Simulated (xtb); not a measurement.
# One shape, several levels: doublet [C2H10NSi2]2+

Aim: a comparison of 3 runs (GFN2-xTB, GFN0-xTB, GFN1-xTB) of doublet [C2H10NSi2]2+. 

The calculation is run with xtb 6.7.1.

1 further run of the same task is left out (set aside as unsound or not needed).

## (1) The molecule

The species is [C2H10NSi2]2+ (15 atoms), meant as a doublet with charge +2. SMILES of the parent species: `[SiH3][NH+]1CC[SiH2]1`. The shape is that of a GFN2-xTB optimisation. That shape belongs to the parent species and isn't relaxed for this state.

Bond lengths: Si1–N2 1.847 Å, N2–C3 1.495 Å, C3–C4 1.535 Å, N2–Si5 1.915 Å, C4–Si5 1.902 Å, Si1–H6 1.455 Å, Si1–H7 1.456 Å, Si1–H8 1.456 Å, N2–H9 1.017 Å, C3–H10 1.089 Å, C3–H11 1.088 Å, C4–H12 1.089 Å, C4–H13 1.087 Å, Si5–H14 1.454 Å, Si5–H15 1.454 Å. Some angles: Si1–N2–C3 116.1°, Si1–N2–Si5 123.8°, C3–N2–Si5 91.8°, N2–C3–C4 101.1°, C3–C4–Si5 91.0°, N2–Si5–C4 75.6°, Si1–N2–H9 107.0°, C3–N2–H9 108.6°, Si5–N2–H9 108.4°, N2–Si1–H6 101.6°.

## (2) Energy and forces at GFN2-xTB (run 1)

File .CHRG:

```
2
```

File .UHF:

```
1
```

File mol.coord:

```
$coord
     -1.312263615463     -3.599720397538      1.193853376494  si
     -1.014027038474     -0.504141135528     -0.389718218682  n
      1.441955519396     -0.006009329076     -1.694404032384  c
      1.984023458245      2.712758543684     -0.841551735080  c
     -0.846105975040      2.650775526796      1.373452947378  si
     -3.834405484956     -3.426678176306      2.274134212897  h
     -0.991029071537     -5.406563134338     -0.856575057770  h
      0.761332861089     -3.517498413856      3.000941777689  h
     -2.428109097532     -0.398751109557     -1.686089237436  h
      2.867300346156     -1.324679116101     -1.015236463194  h
      1.275508442339     -0.225293148578     -3.732227993397  h
      1.861191260144      4.067465407906     -2.384909958323  h
      3.835917265855      2.947008994093      0.016062672059  h
     -0.454422441189      2.025125001455      4.019390775295  h
     -3.146809737249      4.006181589684      0.722895831714  h
$end
```

The run is started by

```bash
xtb mol.coord --grad --gfn 2 > mol.out 2> xtb.err
```

Output:

```text
* xtb version 6.7.1
[...]
          :  # basis functions                  42          :
[...]
          :  # electrons                        29          :
[...]
          :  Hamiltonian                  GFN2-xTB          :
[...]
          :  net charge                          2          :
          :  unpaired electrons                  1          :
[...]
   *** convergence criteria satisfied after 20 iterations ***
[...]
         ::                     SUMMARY                     ::
         :::::::::::::::::::::::::::::::::::::::::::::::::::::
         :: total energy             -14.701529286171 Eh    ::
         :: gradient norm              0.046511775636 Eh/a0 ::
         :: HOMO-LUMO gap              4.779151629664 eV    ::
         ::.................................................::
         :: SCC energy               -14.879534089711 Eh    ::
         :: -> isotropic ES            0.368592847040 Eh    ::
         :: -> anisotropic ES         -0.018343669816 Eh    ::
         :: -> anisotropic XC          0.001655715238 Eh    ::
         :: -> dispersion             -0.007805689762 Eh    ::
         :: repulsion energy           0.178004803540 Eh    ::
         :: add. restraining           0.000000000000 Eh    ::
         :: total charge               2.000000000038 e     ::
         :::::::::::::::::::::::::::::::::::::::::::::::::::::
[...]
        15        1.2617           -0.7711509             -20.9841 (HOMO)
        16                         -0.5955203             -16.2049 (LUMO)
[...]
     #   Z          covCN         q      C6AA      α(0)
     1  14 si       3.610     0.553    96.648    18.874
     2   7 n        3.389    -0.296    27.609     7.804
     3   6 c        4.070    -0.029    21.001     6.509
     4   6 c        3.713    -0.131    23.160     6.876
     5  14 si       3.856     0.627    93.744    18.519
     6   1 h        0.921     0.082     1.955     2.187
     7   1 h        0.920     0.100     1.786     2.090
     8   1 h        0.920     0.069     2.099     2.266
     9   1 h        0.861     0.229     0.968     1.541
    10   1 h        0.925     0.119     1.622     1.991
    11   1 h        0.925     0.156     1.353     1.819
    12   1 h        0.925     0.181     1.200     1.713
    13   1 h        0.925     0.160     1.328     1.802
    14   1 h        0.921     0.096     1.825     2.113
[...]
          | TOTAL ENERGY              -14.701529286171 Eh   |
          | GRADIENT NORM               0.046511775636 Eh/α |
          | HOMO-LUMO GAP               4.779151629664 eV   |
           -------------------------------------------------
[...]
```

Standard error:

```text
normal termination of xtb
```

It took 0.055 s on 1 thread of Intel Xeon Platinum 8259CL at 2.50GHz (Skylake/Cascade Lake), shared host.

## (3) Energy and forces at GFN0-xTB (run 2)

File coord:

```
$coord
     -1.312263615463     -3.599720397538      1.193853376494  si
     -1.014027038474     -0.504141135528     -0.389718218682  n
      1.441955519396     -0.006009329076     -1.694404032384  c
      1.984023458245      2.712758543684     -0.841551735080  c
     -0.846105975040      2.650775526796      1.373452947378  si
     -3.834405484956     -3.426678176306      2.274134212897  h
     -0.991029071537     -5.406563134338     -0.856575057770  h
      0.761332861089     -3.517498413856      3.000941777689  h
     -2.428109097532     -0.398751109557     -1.686089237436  h
      2.867300346156     -1.324679116101     -1.015236463194  h
      1.275508442339     -0.225293148578     -3.732227993397  h
      1.861191260144      4.067465407906     -2.384909958323  h
      3.835917265855      2.947008994093      0.016062672059  h
     -0.454422441189      2.025125001455      4.019390775295  h
     -3.146809737249      4.006181589684      0.722895831714  h
$end
```

The run is started by

```bash
xtb -c 2 --uhf 1 --gfn 0 --grad -- coord > xtb.out
```

Output:

```text
* xtb version 6.7.1
[...]
          :  # basis functions                  52          :
[...]
          :  # electrons                        29          :
[...]
 Zeroth order Hamiltonian       ...        0 min,  0.001 sec (  8.531%)
[...]
         ::                     SUMMARY                     ::
         :::::::::::::::::::::::::::::::::::::::::::::::::::::
         :: total energy             -12.752193052795 Eh    ::
         :: gradient norm              0.073193755417 Eh/a0 ::
         :: HOMO-LUMO gap              4.523095532903 eV    ::
         ::.................................................::
         :: H0 energy                -15.692375508816 Eh    ::
         :: repulsion energy           0.196621328228 Eh    ::
         :: electrostat energy         2.759510803710 Eh    ::
         :: -> Gsolv                   0.000000000000 Eh    ::
         ::    -> Gsasa                0.000000000000 Eh    ::
         ::    -> Gshift               0.000000000000 Eh    ::
         :: dispersion energy         -0.003539608644 Eh    ::
         :: short-range corr.         -0.012410067274 Eh    ::
         :: add. restraining           0.000000000000 Eh    ::
         :: total charge               2.000000000000 e     ::
         :::::::::::::::::::::::::::::::::::::::::::::::::::::
[...]
        15        1.0000           -0.4327669             -11.7762 (HOMO)
        16                         -0.2665462              -7.2531 (LUMO)
[...]
     #   Z          covCN         q      C6AA      α(0)
     1  14 si       3.610     0.598   134.712    21.505
     2   7 n        3.389    -0.940    47.534    10.323
     3   6 c        4.070     0.187    19.706     6.384
     4   6 c        3.713    -0.395    32.687     8.265
     5  14 si       3.856     0.633   132.606    21.259
     6   1 h        0.921     0.115     1.653     2.010
     7   1 h        0.920     0.113     1.668     2.020
     8   1 h        0.920     0.092     1.860     2.133
     9   1 h        0.861     0.429     0.430     1.027
    10   1 h        0.925     0.172     1.252     1.750
    11   1 h        0.925     0.197     1.115     1.651
    12   1 h        0.925     0.301     0.706     1.314
    13   1 h        0.925     0.298     0.714     1.321
    14   1 h        0.921     0.091     1.866     2.136
[...]
          | TOTAL ENERGY              -12.752193052795 Eh   |
          | GRADIENT NORM               0.073193755417 Eh/α |
          | HOMO-LUMO GAP               4.523095532903 eV   |
           -------------------------------------------------
[...]
```

Standard error:

```text
normal termination of xtb
```

Wall time 0.077 s (1 thread of Intel Xeon Platinum 8259CL at 2.50GHz (Skylake/Cascade Lake), shared host).

## (4) Energy and forces at GFN1-xTB (run 3)

.CHRG is that of step 2.

.UHF is that of step 2.

File start.xyz:

```xyz
15
start
Si    -0.69442000    -1.90489000     0.63176000
N     -0.53660000    -0.26678000    -0.20623000
C      0.76305000    -0.00318000    -0.89664000
C      1.04990000     1.43553000    -0.44533000
Si    -0.44774000     1.40273000     0.72680000
H     -2.02908000    -1.81332000     1.20342000
H     -0.52443000    -2.86103000    -0.45328000
H      0.40288000    -1.86138000     1.58803000
H     -1.28490000    -0.21101000    -0.89224000
H      1.51731000    -0.70099000    -0.53724000
H      0.67497000    -0.11922000    -1.97501000
H      0.98490000     2.15241000    -1.26204000
H      2.02988000     1.55949000     0.00850000
H     -0.24047000     1.07165000     2.12697000
H     -1.66522000     2.11998000     0.38254000
```

The run is started by

```bash
xtb start.xyz --gfn 1 --grad > start.out 2> xtb.err
```

Output:

```text
* xtb version 6.7.1
[...]
          :  # basis functions                  52          :
[...]
          :  # electrons                        29          :
[...]
          :  Hamiltonian                  GFN1-xTB          :
[...]
          :  net charge                          2          :
          :  unpaired electrons                  1          :
[...]
   *** convergence criteria satisfied after 19 iterations ***
[...]
         ::                     SUMMARY                     ::
         :::::::::::::::::::::::::::::::::::::::::::::::::::::
         :: total energy             -15.422983792463 Eh    ::
         :: gradient norm              0.046785415108 Eh/a0 ::
         :: HOMO-LUMO gap              5.369286553160 eV    ::
         ::.................................................::
         :: SCC energy               -15.589379514854 Eh    ::
         :: -> electrostatic           0.335874299230 Eh    ::
         :: repulsion energy           0.172708784473 Eh    ::
         :: dispersion energy         -0.006313062083 Eh    ::
         :: halogen bond corr.         0.000000000000 Eh    ::
         :: add. restraining           0.000000000000 Eh    ::
         :: total charge               2.000000000000 e     ::
         :::::::::::::::::::::::::::::::::::::::::::::::::::::
[...]
        15        1.1869           -0.7923338             -21.5605 (HOMO)
        16                         -0.5950162             -16.1912 (LUMO)
[...]
     #   Z sym  total        # sym  WBO       # sym  WBO       # sym  WBO
 ---------------------------------------------------------------------------
     1  14 Si   3.537 --     8 H    0.835     2 N    0.826     7 H    0.808
                             6 H    0.795
     2   7 N    3.392 --     3 C    0.855     9 H    0.855     1 Si   0.826
                             5 Si   0.750
     3   6 C    3.910 --     4 C    0.988    10 H    0.958    11 H    0.945
                             2 N    0.855
     4   6 C    3.766 --     3 C    0.988    13 H    0.909    12 H    0.899
                             5 Si   0.777
     5  14 Si   3.597 --    15 H    0.856    14 H    0.849     4 C    0.777
                             2 N    0.750
     6   1 H    0.937 --     1 Si   0.795
     7   1 H    0.867 --     1 Si   0.808
     8   1 H    0.939 --     1 Si   0.835
[...]
          | TOTAL ENERGY              -15.422983792463 Eh   |
          | GRADIENT NORM               0.046785415108 Eh/α |
          | HOMO-LUMO GAP               5.369286553160 eV   |
           -------------------------------------------------
[...]
```

Standard error:

```text
normal termination of xtb
```

It took 0.068 s on 1 thread of Intel Xeon Platinum 8259CL at 2.50GHz (Skylake/Cascade Lake), shared host.

## (5) All runs side by side

| run | level | energy (Eh) | HOMO energy (eV) | LUMO energy (eV) | dispersion energy (kJ/mol) | wall time |
| --- | --- | --- | --- | --- | --- | --- |
| 1 | GFN2-xTB | -14.701529 | -20.98 | -16.20 | -20.49 | 0.055 s |
| 2 | GFN0-xTB | -12.752193 | -11.78 | -7.25 | -9.29 | 0.077 s |
| 3 | GFN1-xTB | -15.422984 | -21.56 | -16.19 | -16.57 | 0.068 s |

## (6) Summary of results

| quantity | value |
| --- | --- |
| run 3: total energy | -15.42298 Eh |
| run 3: HOMO energy (partly filled) | -21.56 eV |
| run 3: LUMO energy | -16.19 eV |
| run 3: dispersion energy | -16.57 kJ/mol |
| run 3: largest force on an atom | 1.411 eV/Å |

Force-field and semi-empirical energies have zeros of their own, so their totals don't compare. All runs together took 0.2 s, the longest 0.077 s.
